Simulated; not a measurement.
# HgW2: one candidate structure, part 3 of 3

Where does HgW2 go from the start given, cadmium chloride type (R-3m, No. 166)?

DFT PBE, scalar-relativistic, plane waves, PAW.

## (4) Relaxing cell and atoms

input.yaml reads:

```yaml
crystal:
  lattice:
    - [1.5396244613, 0.8889025972, 6.8478643918]
    - [-1.5396244613, 0.8889025972, 6.8478643918]
    - [0.0, -1.7778051943, 6.8478643918]
  atoms:
    - { symbol: Hg, position: [0.0, 0.0, 0.0] }
    - { symbol: W, position: [0.7894272587, 0.7894272587, 0.7894272587] }
    - { symbol: W, position: [0.2105727413, 0.2105727413, 0.2105727413] }
basis:
  ecutwfc: 420
kpoints:
  mp_grid: { grid: [18, 18, 18] }
hamiltonian:
  xc: pbe
scf:
  occupations: { method: gaussian, width: 0.1 }
output:
  forces: true
  stress: true
  eigenvalues: true
relax:
  adjacent_minimum: "off"
  f_tol: 0.01
  max_steps: 80
  cell: { stress_tol: 0.05 }
```

Command:

```sh
$ dft run input.yaml --threads 1 --pin off --max-ram 2560MiB --backend cpu --events-out ev --progress --plain --runs-dir out
```

Standard output:

```text
Warning: RAYON_NUM_THREADS=1 ignored (pool sized by the plan → 1); use --threads N
basis.fft_grid_basis auto: the FFT boxes are laid along the combinations [[1, 0, -1], [0, 1, -1], [0, 0, 1]] of the cell's own vectors, 3.079, 3.079 and 7.075 Å long. The dense box has 24×24×48 points. Along the cell's own vectors, as sized, it would have 48×48×48, 4.00 times as many. Of the 12 symmetry operations that the crystal satisfies within crystal.symmetry.tolerance (time reversal apart; of a slab, those that keep its plane) the dense box along the cell's own vectors carries 12, and the one as laid loses 8 of those. basis.fft_grid_basis: typed keeps the cell's own vectors: state it where this run's energies or levels are differenced outside the engine with another run's, or held beside a run that keeps those vectors.
Engine: dft, x86_64-unknown-linux-gnu
Pseudopotentials: kind: paw
Pseudopotential: Hg, paw, valence charge 20, recommended cutoff 420 eV (normal), Hg.paw
Pseudopotential: W, paw, valence charge 14, recommended cutoff 420 eV (normal), W.paw
Functional definition: PBE
  parameter kappa = 0.804
  parameter beta = 0.06672455060314922
  exchange = pbe_x(kappa = kappa, mu = beta*pi^2/3)
  correlation = pbe_c(beta = beta)
Crystal: 3 atoms, lattice volume = 56.231 Å³
Basis set: ecut = 420 eV, 1097 PW (Γ), FFT grids on a1−a3, a2−a3, a3, exchange–correlation on 48×48×96 points (8 copies of the dense FFT grid, shifted against one another)
Bands: 29, of which v1, the nominal top of the filled ones, is band 24 counted from 1 (23 counted from 0)
Symmetry: 12 space group operations
Space group: R-3m (ITA 166), of the structure as read, at distance tolerance 3.8e-5 Å
k-points: 580 of 5832
Non-local potential: Hg, projectors of the file, l = 0: 3, l = 1: 2, l = 2: 2, l = 3: 1
Non-local potential: W, projectors of the file, l = 0: 3, l = 1: 2, l = 2: 2, l = 3: 1
PAW form: soft (Blöchl's): semilocal exchange-correlation on the pseudo side does not see the compensation charge
PAW one-centre angular grid: Hg, 590 points (default); XC on 64 Gauss nodes
PAW one-centre angular grid: W, 590 points (default); XC on 64 Gauss nodes
Initial density: superposition of atomic densities (neutral atoms: chi_scale 0, normalization atom), corrected by the library's trained network
Initial wavefunctions: pseudopotential atomic-orbital guess
Functional: x = pbe(κ = 0.804, μ = 0.2195149727645171), c = pbe(β = 0.06672455060314922)
SCF iter   1: F=—  HF=-34581.187758 eV  |F-HF|=—  |Δ(HF+E_count)|=         —  Δρ=7.03e-3  dr2=1.78e-2  ethr=1.77e-3  ⟨swp⟩=5.1  Hψ=58071  notcnv=0
preconditioner: auto → Kerker (q_TF=auto, 2.657 Å⁻¹)  [metal: Δε(μ)=0.005 eV  Ē_g=7.155 eV  σ=0.100 eV  W_gap=0.03  n_scr=22 (ndim 8)  ℏωp=24.3 eV  f_vac=0.000  D(μ)=2.73/eV (n_scr^D=30)]
SCF iter   2: F=—  HF=-34581.187238 eV  |F-HF|=—  |Δ(HF+E_count)|=   5.21e-4  Δρ=4.06e-3  dr2=6.40e-3  ethr=3.70e-5  ⟨swp⟩=1.8  Hψ=22466  notcnv=0
SCF iter   3: F=—  HF=-34581.186251 eV  |F-HF|=—  |Δ(HF+E_count)|=   9.87e-4  Δρ=4.96e-4  dr2=2.82e-4  ethr=1.33e-5  ⟨swp⟩=2.8  Hψ=28580  notcnv=0
SCF iter   4: F=—  HF=-34581.186219 eV  |F-HF|=—  |Δ(HF+E_count)|=   3.15e-5  Δρ=1.34e-4  dr2=3.59e-5  ethr=5.88e-7  ⟨swp⟩=1.5  Hψ=17412  notcnv=0
SCF iter   5: F=—  HF=-34581.186223 eV  |F-HF|=—  |Δ(HF+E_count)|=   3.98e-6  Δρ=3.28e-5  dr2=1.51e-6  ethr=7.48e-8  ⟨swp⟩=2.2  Hψ=21390  notcnv=0
SCF iter   6: F=-34581.186223 eV  HF=-34581.186223 eV  |F-HF|=3.59e-8  |Δ(HF+E_count)|=   1.27e-7  Δρ=8.63e-6  dr2=6.01e-8  ethr=2.08e-10  ⟨swp⟩=5.0  Hψ=69183  notcnv=0
SCF 1 converged in 6 iterations: F = -34581.186223 eV  dr2 = 6.01e-8
relax step   1: F+E_penalty+E_count = -34581.18622290 eV  Δ(F+E_penalty+E_count) = +0.000e0 eV  max|allowed force component| = 3.933e-1 eV/Å  Δτ_max = 0.0000 Å  P = +0.048 GPa  Ω = 56.231 Å³  (6 SCF iters, dr2 threshold 1.00e-7 eV, accepted)
Crystal: 3 atoms, lattice volume = 55.259 Å³
Basis set: ecut = 420 eV, 1073 PW (Γ), FFT grids on a1−a3, a2−a3, a3, exchange–correlation on 48×48×96 points (8 copies of the dense FFT grid, shifted against one another)
Initial density: handed on by an earlier stage of this run
Initial wavefunctions: those handed on with the density
iter 1 solved again at ethr=2.01e-5 eV; its pass at ethr=3.10e-3 eV (dr2=9.64e-3 eV) is discarded
SCF iter   1: F=—  HF=-34581.193347 eV  |F-HF|=—  |Δ(HF+E_count)|=         —  Δρ=4.17e-3  dr2=8.84e-3  ethr=2.01e-5  ⟨swp⟩=1.1  Hψ=75728  notcnv=0
preconditioner: auto → Kerker (q_TF=auto, 2.665 Å⁻¹)  [metal: Δε(μ)=0.003 eV  Ē_g=7.157 eV  σ=0.100 eV  W_gap=0.01  n_scr=16 (ndim 8)  ℏωp=24.5 eV  f_vac=0.000  D(μ)=2.14/eV (n_scr^D=16)]
SCF iter   2: F=—  HF=-34581.192260 eV  |F-HF|=—  |Δ(HF+E_count)|=   1.09e-3  Δρ=2.30e-3  dr2=3.26e-3  ethr=1.84e-5  ⟨swp⟩=1.0  Hψ=16820  notcnv=0
SCF iter   3: F=—  HF=-34581.191665 eV  |F-HF|=—  |Δ(HF+E_count)|=   5.94e-4  Δρ=3.36e-4  dr2=2.07e-4  ethr=6.80e-6  ⟨swp⟩=2.3  Hψ=22789  notcnv=0
SCF iter   4: F=—  HF=-34581.191631 eV  |F-HF|=—  |Δ(HF+E_count)|=   3.40e-5  Δρ=1.09e-4  dr2=8.92e-6  ethr=4.31e-7  ⟨swp⟩=2.0  Hψ=21044  notcnv=0
SCF iter   5: F=—  HF=-34581.191630 eV  |F-HF|=—  |Δ(HF+E_count)|=   1.36e-6  Δρ=2.32e-5  dr2=6.35e-7  ethr=1.86e-8  ⟨swp⟩=2.0  Hψ=22829  notcnv=0
SCF iter   6: F=-34581.191630 eV  HF=-34581.191630 eV  |F-HF|=3.69e-9  |Δ(HF+E_count)|=   6.78e-8  Δρ=4.04e-6  dr2=1.10e-8  ethr=6.25e-10  ⟨swp⟩=4.8  Hψ=56656  notcnv=0
SCF 2 converged in 6 iterations: F = -34581.191630 eV  dr2 = 1.10e-8
relax step   2: F+E_penalty+E_count = -34581.19162982 eV  Δ(F+E_penalty+E_count) = -5.407e-3 eV  max|allowed force component| = 1.987e-1 eV/Å  Δτ_max = 0.0306 Å  P = +0.353 GPa  Ω = 55.259 Å³  energy of the carried Pulay correction = +3.640e-4 eV  (6 SCF iters, dr2 threshold 3.00e-7 eV, accepted)
Crystal: 3 atoms, lattice volume = 55.761 Å³
Basis set: ecut = 420 eV, 1085 PW (Γ), FFT grids on a1−a3, a2−a3, a3, exchange–correlation on 48×48×96 points (8 copies of the dense FFT grid, shifted against one another)
iter 1 solved again at ethr=3.57e-6 eV; its pass at ethr=3.10e-3 eV (dr2=1.71e-3 eV) is discarded
SCF iter   1: F=—  HF=-34581.194407 eV  |F-HF|=—  |Δ(HF+E_count)|=         —  Δρ=1.62e-3  dr2=2.10e-3  ethr=3.57e-6  ⟨swp⟩=2.0  Hψ=73066  notcnv=0
preconditioner: auto → Kerker (q_TF=auto, 2.661 Å⁻¹)  [metal: Δε(μ)=0.003 eV  Ē_g=7.179 eV  σ=0.100 eV  W_gap=0.02  n_scr=22 (ndim 8)  ℏωp=24.4 eV  f_vac=0.000  D(μ)=2.34/eV (n_scr^D=22)]
SCF iter   2: F=—  HF=-34581.194171 eV  |F-HF|=—  |Δ(HF+E_count)|=   2.36e-4  Δρ=8.72e-4  dr2=7.80e-4  ethr=3.57e-6  ⟨swp⟩=1.0  Hψ=16823  notcnv=0
SCF iter   3: F=—  HF=-34581.194032 eV  |F-HF|=—  |Δ(HF+E_count)|=   1.39e-4  Δρ=1.48e-4  dr2=5.97e-5  ethr=1.63e-6  ⟨swp⟩=1.6  Hψ=17574  notcnv=0
SCF iter   4: F=—  HF=-34581.194031 eV  |F-HF|=—  |Δ(HF+E_count)|=   4.36e-7  Δρ=6.22e-5  dr2=2.88e-6  ethr=1.24e-7  ⟨swp⟩=1.7  Hψ=17762  notcnv=0
iter 5 did not close the SCF: its close was put off for the readings that it lacked (scf_convergence_deferred on its scf_iter line)
SCF iter   5: F=-34581.194031 eV  HF=-34581.194031 eV  |F-HF|=3.51e-8  |Δ(HF+E_count)|=   4.96e-7  Δρ=1.27e-5  dr2=7.86e-8  ethr=6.01e-9  ⟨swp⟩=2.0  Hψ=22718  notcnv=0
SCF iter   6: F=-34581.194031 eV  HF=-34581.194031 eV  |F-HF|=1.28e-9  |Δ(HF+E_count)|=   5.20e-9  Δρ=2.15e-6  dr2=3.35e-9  ethr=1.64e-10  ⟨swp⟩=2.1  Hψ=60470  notcnv=0
the search or the solves at the SCF's close seem to have found levels that the self-consistency loop had missed (the run counts 1). By its estimate they hold under 1e-12 electrons; where the run keeps them, the occupations were computed again with them
SCF 3 converged in 6 iterations: F = -34581.194031 eV  dr2 = 3.35e-9
relax step   3: F+E_penalty+E_count = -34581.19403064 eV  Δ(F+E_penalty+E_count) = -2.401e-3 eV  max|allowed force component| = 2.152e-2 eV/Å  Δτ_max = 0.0114 Å  P = -0.303 GPa  Ω = 55.761 Å³  energy of the carried Pulay correction = +1.753e-4 eV  (6 SCF iters, dr2 threshold 3.00e-7 eV, accepted)
Crystal: 3 atoms, lattice volume = 55.652 Å³
iter 1 solved again at ethr=2.09e-7 eV; its pass at ethr=3.10e-3 eV (dr2=1.00e-4 eV) is discarded
SCF iter   1: F=—  HF=-34581.194160 eV  |F-HF|=—  |Δ(HF+E_count)|=         —  Δρ=1.79e-4  dr2=1.12e-4  ethr=2.09e-7  ⟨swp⟩=2.1  Hψ=70988  notcnv=0
preconditioner: auto → Kerker (q_TF=auto, 2.662 Å⁻¹)  [metal: Δε(μ)=0.003 eV  Ē_g=7.169 eV  σ=0.100 eV  W_gap=0.02  n_scr=16 (ndim 8)  ℏωp=24.4 eV  f_vac=0.000  D(μ)=2.33/eV (n_scr^D=22)]
SCF iter   2: F=—  HF=-34581.194163 eV  |F-HF|=—  |Δ(HF+E_count)|=   2.76e-6  Δρ=1.02e-4  dr2=4.71e-5  ethr=2.09e-7  ⟨swp⟩=1.0  Hψ=16820  notcnv=0
SCF iter   3: F=—  HF=-34581.194156 eV  |F-HF|=—  |Δ(HF+E_count)|=   7.10e-6  Δρ=2.23e-5  dr2=1.80e-6  ethr=9.82e-8  ⟨swp⟩=2.0  Hψ=18396  notcnv=0
iter 4 did not close the SCF: its close was put off for the readings that it lacked (scf_convergence_deferred on its scf_iter line)
SCF iter   4: F=-34581.194155 eV  HF=-34581.194155 eV  |F-HF|=1.83e-8  |Δ(HF+E_count)|=   3.45e-7  Δρ=6.76e-6  dr2=3.43e-8  ethr=3.74e-9  ⟨swp⟩=2.0  Hψ=19664  notcnv=0
iter 5 did not close the SCF: its close was put off for the readings that it lacked (scf_convergence_deferred on its scf_iter line)
SCF iter   5: F=-34581.194155 eV  HF=-34581.194155 eV  |F-HF|=7.57e-10  |Δ(HF+E_count)|=   5.99e-9  Δρ=1.89e-6  dr2=2.23e-9  ethr=7.15e-11  ⟨swp⟩=2.0  Hψ=23713  notcnv=0
SCF iter   6: F=-34581.194155 eV  HF=-34581.194155 eV  |F-HF|=1.46e-11  |Δ(HF+E_count)|=  2.69e-10  Δρ=3.28e-7  dr2=8.83e-11  ethr=4.65e-12  ⟨swp⟩=1.2  Hψ=45191  notcnv=0
SCF 4 converged in 6 iterations: F = -34581.194155 eV  dr2 = 8.83e-11
relax step   4: F+E_penalty+E_count = -34581.19415519 eV  Δ(F+E_penalty+E_count) = -1.245e-4 eV  max|allowed force component| = 7.961e-3 eV/Å  Δτ_max = 0.0002 Å  P = +0.049 GPa  Ω = 55.652 Å³  energy of the carried Pulay correction = +2.160e-4 eV  (6 SCF iters, dr2 threshold 2.45e-7 eV, accepted)
Crystal: 3 atoms, lattice volume = 55.662 Å³
iter 1 solved again at ethr=1.75e-8 eV; its pass at ethr=3.10e-3 eV (dr2=8.38e-6 eV) is discarded
SCF iter   1: F=—  HF=-34581.194148 eV  |F-HF|=—  |Δ(HF+E_count)|=         —  Δρ=6.19e-5  dr2=9.30e-6  ethr=1.75e-8  ⟨swp⟩=2.0  Hψ=72736  notcnv=0
preconditioner: auto → Kerker (q_TF=auto, 2.662 Å⁻¹)  [metal: Δε(μ)=0.004 eV  Ē_g=7.172 eV  σ=0.100 eV  W_gap=0.02  n_scr=16 (ndim 8)  ℏωp=24.4 eV  f_vac=0.000  D(μ)=2.31/eV (n_scr^D=22)]
SCF iter   2: F=—  HF=-34581.194159 eV  |F-HF|=—  |Δ(HF+E_count)|=   1.15e-5  Δρ=3.57e-5  dr2=3.66e-6  ethr=1.75e-8  ⟨swp⟩=1.0  Hψ=16820  notcnv=0
SCF iter   3: F=—  HF=-34581.194158 eV  |F-HF|=—  |Δ(HF+E_count)|=   6.28e-7  Δρ=7.10e-6  dr2=1.88e-7  ethr=7.63e-9  ⟨swp⟩=2.0  Hψ=19337  notcnv=0
iter 4 did not close the SCF: its close was put off for the readings that it lacked (scf_convergence_deferred on its scf_iter line)
SCF iter   4: F=-34581.194158 eV  HF=-34581.194158 eV  |F-HF|=1.81e-9  |Δ(HF+E_count)|=   3.56e-8  Δρ=2.83e-6  dr2=4.02e-9  ethr=3.93e-10  ⟨swp⟩=2.0  Hψ=19386  notcnv=0
iter 5 did not close the SCF: its close was put off for the readings that it lacked (scf_convergence_deferred on its scf_iter line)
SCF iter   5: F=-34581.194158 eV  HF=-34581.194158 eV  |F-HF|=2.76e-10  |Δ(HF+E_count)|=  7.06e-10  Δρ=8.82e-7  dr2=4.65e-10  ethr=8.38e-12  ⟨swp⟩=2.0  Hψ=29427  notcnv=0
SCF iter   6: F=-34581.194158 eV  HF=-34581.194158 eV  |F-HF|=4.37e-11  |Δ(HF+E_count)|=  1.02e-10  Δρ=2.31e-7  dr2=6.24e-11  ethr=1.00e-12  ⟨swp⟩=1.4  Hψ=42706  notcnv=0
SCF 5 converged in 6 iterations: F = -34581.194158 eV  dr2 = 6.24e-11
relax step   5: F+E_penalty+E_count = -34581.19415841 eV  Δ(F+E_penalty+E_count) = -3.219e-6 eV  max|allowed force component| = 1.043e-4 eV/Å  Δτ_max = 0.0001 Å  P = +0.000 GPa  Ω = 55.662 Å³  energy of the carried Pulay correction = +2.124e-4 eV  (6 SCF iters, dr2 threshold 2.89e-8 eV, accepted)
Initial wavefunctions: pseudopotential atomic-orbital guess (no wavefunctions were taken with the density)
iter 1 solved again at ethr=1.26e-7 eV; its pass at ethr=3.10e-3 eV (dr2=6.05e-5 eV) is discarded
SCF iter   1: F=—  HF=-34581.193934 eV  |F-HF|=—  |Δ(HF+E_count)|=         —  Δρ=2.88e-5  dr2=7.25e-8  ethr=1.26e-7  ⟨swp⟩=3.0  Hψ=100218  notcnv=0
preconditioner: auto → Kerker (q_TF=auto, 2.662 Å⁻¹)  [metal: Δε(μ)=0.003 eV  Ē_g=7.171 eV  σ=0.100 eV  W_gap=0.02  n_scr=16 (ndim 8)  ℏωp=24.4 eV  f_vac=0.000  D(μ)=2.31/eV (n_scr^D=22)]
SCF iter   2: F=—  HF=-34581.193947 eV  |F-HF|=—  |Δ(HF+E_count)|=   1.29e-5  Δρ=1.50e-5  dr2=1.86e-8  ethr=1.51e-10  ⟨swp⟩=3.1  Hψ=32742  notcnv=0
SCF iter   3: F=—  HF=-34581.193947 eV  |F-HF|=—  |Δ(HF+E_count)|=   1.09e-8  Δρ=1.37e-6  dr2=2.68e-10  ethr=3.87e-11  ⟨swp⟩=2.8  Hψ=32235  notcnv=0
iter 4 did not close the SCF: its close was put off for the readings that it lacked (scf_convergence_deferred on its scf_iter line)
SCF iter   4: F=-34581.193947 eV  HF=-34581.193947 eV  |F-HF|=7.28e-12  |Δ(HF+E_count)|=  1.09e-10  Δρ=1.42e-7  dr2=1.40e-11  ethr=1.00e-12  ⟨swp⟩=2.1  Hψ=19742  notcnv=0
iter 5 did not close the SCF: its close was put off for the readings that it lacked (scf_convergence_deferred on its scf_iter line)
SCF iter   5: F=-34581.193947 eV  HF=-34581.193947 eV  |F-HF|=0.00e0  |Δ(HF+E_count)|=    0.00e0  Δρ=3.16e-8  dr2=1.43e-12  ethr=1.00e-12  ⟨swp⟩=1.0  Hψ=16820  notcnv=0
iter 6 did not close the SCF: its close was put off for the readings that it lacked (scf_convergence_deferred on its scf_iter line)
SCF iter   6: F=-34581.193947 eV  HF=-34581.193947 eV  |F-HF|=7.28e-12  |Δ(HF+E_count)|=  7.28e-12  Δρ=6.67e-9  dr2=4.24e-14  ethr=1.00e-12  ⟨swp⟩=1.0  Hψ=16820  notcnv=0
iter 7 did not close the SCF: its close was put off for the readings that it lacked (scf_convergence_deferred on its scf_iter line)
SCF iter   7: F=-34581.193947 eV  HF=-34581.193947 eV  |F-HF|=0.00e0  |Δ(HF+E_count)|=  7.28e-12  Δρ=1.49e-9  dr2=2.56e-15  ethr=1.00e-12  ⟨swp⟩=1.0  Hψ=16820  notcnv=0
SCF iter   8: F=-34581.193947 eV  HF=-34581.193947 eV  |F-HF|=1.46e-11  |Δ(HF+E_count)|=    0.00e0  Δρ=4.62e-10  dr2=1.23e-16  ethr=1.00e-12  ⟨swp⟩=2.7  Hψ=44196  notcnv=0
SCF 6 converged in 8 iterations: F = -34581.193947 eV  dr2 = 1.23e-16
relax step   6: F+E_penalty+E_count = -34581.19394720 eV  Δ(F+E_penalty+E_count) = +2.112e-4 eV  max|allowed force component| = 1.984e-4 eV/Å  Δτ_max = 0.0000 Å  P = -0.000 GPa  Ω = 55.662 Å³  stress off target by 6.47e-3 GPa  SCF on the basis re-selected at this cell (its energy is not comparable with the rows above)  (8 SCF iters)
basis re-selected at this cell: Δ(F+E_penalty+E_count) = +2.112e-4 eV, ΔP = -0.000 GPa vs the last step (what re-selecting the basis moved, of the pressure what is left beyond the Pulay correction that the steps carried, after the strain that the cell walked since its last selection, with what the two solves' SCF thresholds leave and, on support functions, any second-order correction that the steps lacked; it is no measure of the basis error at this ecutwfc). This SCF's stress stands 6.47e-3 GPa from its target on what of the cell is left free (relax.cell.stress_tol is 5.00e-2 GPa) and its largest allowed force component is 1.98e-4 eV/Å (relax.f_tol is 1.00e-2 eV/Å): within both
SCF converged after 8 iterations
Free energy (F): -34581.193947 eV
Harris-Foulkes:  -34581.193947 eV  (|F-HF|=1.46e-11)
Internal energy: -34581.182383 eV  (E = F + TS)
E sigma→0 (E₀):  -34581.188165 eV
Entropy (-TS):   -0.011565 eV (-3.855 meV/atom)
Fermi energy:    19.180566 eV
--- Per-component energies (eV) ---
  E_band       = -558.124456
  E_kinetic    = 1501.855913
  E_local      = -3768.137235  (includes V_loc(G=0)·N_el)
  E_nonlocal   = 74.773424
  E_hartree    = 1531.076736
  E_xc         = -753.433662
  E_vxc        = -738.929788  (∫ρ·V_xc dr)
  E_paw        = -27068.676874  (= ΣΔE_a)
  E_vpaw       = -689.841029  (= ΣTr[D̂ρ^β])
  E_aug_tail   = 0.000787  (compensation charges beyond the density's cutoff)
  E_ewald      = -6098.641471
  E_smearing   = -0.011565  (= −TS)
  E_closure    = 0.000000  (closes the sum)
  Σ components = -34581.193947   (vs F -34581.193947, Δ=0.00e0)
--- Forces (eV/Å), atoms counted from 1 ---
  atom   1  Hg     0.00000000    -0.00000000    -0.00000000
  atom   2  W     -0.00000000    -0.00000000    -0.00019838
  atom   3  W      0.00000000     0.00000000     0.00019838
  max |Σ_I F_I| component: 5.42e-20 eV/Å
--- Stress (GPa, compression-positive) ---
       -0.003525       0.000000       0.000000
        0.000000      -0.003525       0.000000
        0.000000       0.000000       0.006475
  P = ⅓ Tr σ = -0.0002 GPa (-0.002 kbar)
--- Band table (eV; the first three rows and the last of 580) ---
  k-point 0: bands = ["-96.1779", "-54.6025", "-54.3941", "-44.6041", "-44.5845", "-44.5845", "-19.4070", "-18.7308", "-18.7308", "-18.3515", "-18.3515", "-18.2917", "9.5539", "10.8086", "11.6351", "11.6351", "12.4122", "12.4122", "13.6130", "14.1419", "16.5933", "17.7082", "17.7082", "17.7512", "17.7512", "21.1659", "21.5324", "21.5324", "23.2618"]
  k-point 1: bands = ["-96.1778", "-54.6003", "-54.3948", "-44.6039", "-44.5860", "-44.5849", "-19.4042", "-18.7569", "-18.7374", "-18.3600", "-18.3512", "-18.2830", "9.6437", "10.8538", "11.6152", "11.6724", "12.3475", "12.4041", "13.6987", "14.1816", "16.5504", "17.6460", "17.7438", "17.8251", "17.8633", "20.9991", "21.4650", "21.5158", "23.2957"]
  k-point 2: bands = ["-96.1777", "-54.5939", "-54.3966", "-44.6034", "-44.5904", "-44.5860", "-19.3967", "-18.8254", "-18.7558", "-18.3840", "-18.3509", "-18.2641", "9.9049", "10.9761", "11.5681", "11.7812", "12.1785", "12.3810", "13.9358", "14.2986", "16.4366", "17.5163", "17.8246", "18.0601", "18.1387", "20.5943", "21.3257", "21.4958", "23.3721"]
  k-point 579: bands = ["-96.1779", "-54.6026", "-54.3941", "-44.6041", "-44.5845", "-44.5845", "-19.4054", "-18.7308", "-18.7308", "-18.3515", "-18.3515", "-18.2936", "9.9720", "11.3685", "11.4147", "11.6399", "11.6399", "12.4026", "12.4026", "14.5008", "17.7147", "17.7147", "17.8113", "17.8113", "18.2548", "21.3083", "21.3083", "21.6123", "23.4021"]
--- Relaxed structure (5 steps of the walk, 5 accepted, 1 SCFs on fresh bases) ---
  F+E_penalty+E_count = -34581.19394720 eV   max|allowed force component| = 1.984e-4 eV/Å   (the final SCF, on the basis selected at the relaxed cell)
  cell:  # Å, volume = 55.6618 Å³
    - [1.53694800440038, 0.887357344087574, 6.802180367974739]
    - [-1.53694800440038, 0.887357344087574, 6.802180367974739]
    - [1.997076260361004e-33, -1.774714688125481, 6.802180367981218]
  atoms:
    - { symbol: Hg, position: [1.4073515614228563e-19, 1.4073515614228556e-19, 1.4073515614683537e-19] }
    - { symbol: W, position: [0.7884773573265673, 0.7884773573265673, 0.7884773573265672] }
    - { symbol: W, position: [0.21152264267343274, 0.21152264267343274, 0.2115226426734327] }
```

Wall time 2 min (1 thread of Intel Xeon 6975P-C (Granite Rapids), shared host); peak memory 0.94 GiB.

Step by step:

```csv
step,energy from step 1 (eV/cell),largest force component (eV/Å),pressure (GPa),volume (Å³)
1,0.0000,0.3933,0.05,56.23
2,-0.0054,0.1987,0.35,55.26
3,-0.0078,0.0215,-0.30,55.76
4,-0.0079,0.0080,0.05,55.65
5,-0.0079,0.0001,0.00,55.66
6,-0.0077,0.0002,0.00,55.66
```

Step 1 is the start. Step 6 repeats the geometry before it on a plane-wave basis chosen anew for that cell, so its energy need not be comparable with the rows above.

Lengths and angles in the start's conventional setting:

|  | before | after | change |
| --- | --- | --- | --- |
| a (Å) | 3.079 | 3.074 | -0.2 % |
| b (Å) | 3.079 | 3.074 | -0.2 % |
| c (Å) | 20.544 | 20.407 | -0.7 % |
| volume (Å³/atom) | 18.74 | 18.55 | -1.0 % |
| shortest distance (Å) | 2.533 | 2.550 | +0.7 % |
| space group (0.01 Å) | R-3m | R-3m | same |

Forces and stress were held to the start's 12 operations: a distortion of lower symmetry was not tested.

## (5) Results

The summary covers parts 1 to 3. Changes of volume or cell count from the first structure of part 1.

Formation energies count from the elements, computed with the same settings in runs not shown here.

| quantity | value |
| --- | --- |
| cell (conventional) | a = 3.074 Å, b = 3.074 Å, c = 20.407 Å, α = 90.00°, β = 90.00°, γ = 120.00° |
| space group | R-3m (No. 166) |
| volume | 18.55 Å³/atom |
| gap on the mesh | none (metal) |
| formation energy from the elements | +0.634 eV/atom |

In words: The space group stayed R-3m, and from the first guess the volume went from 19.69 to 18.55 Å³/atom. The formation energy of +0.63 eV/atom is positive, so the elements lie lower than this structure; another structure of the compound can lie lower. The runs treat Hg, W without spin-orbit coupling.
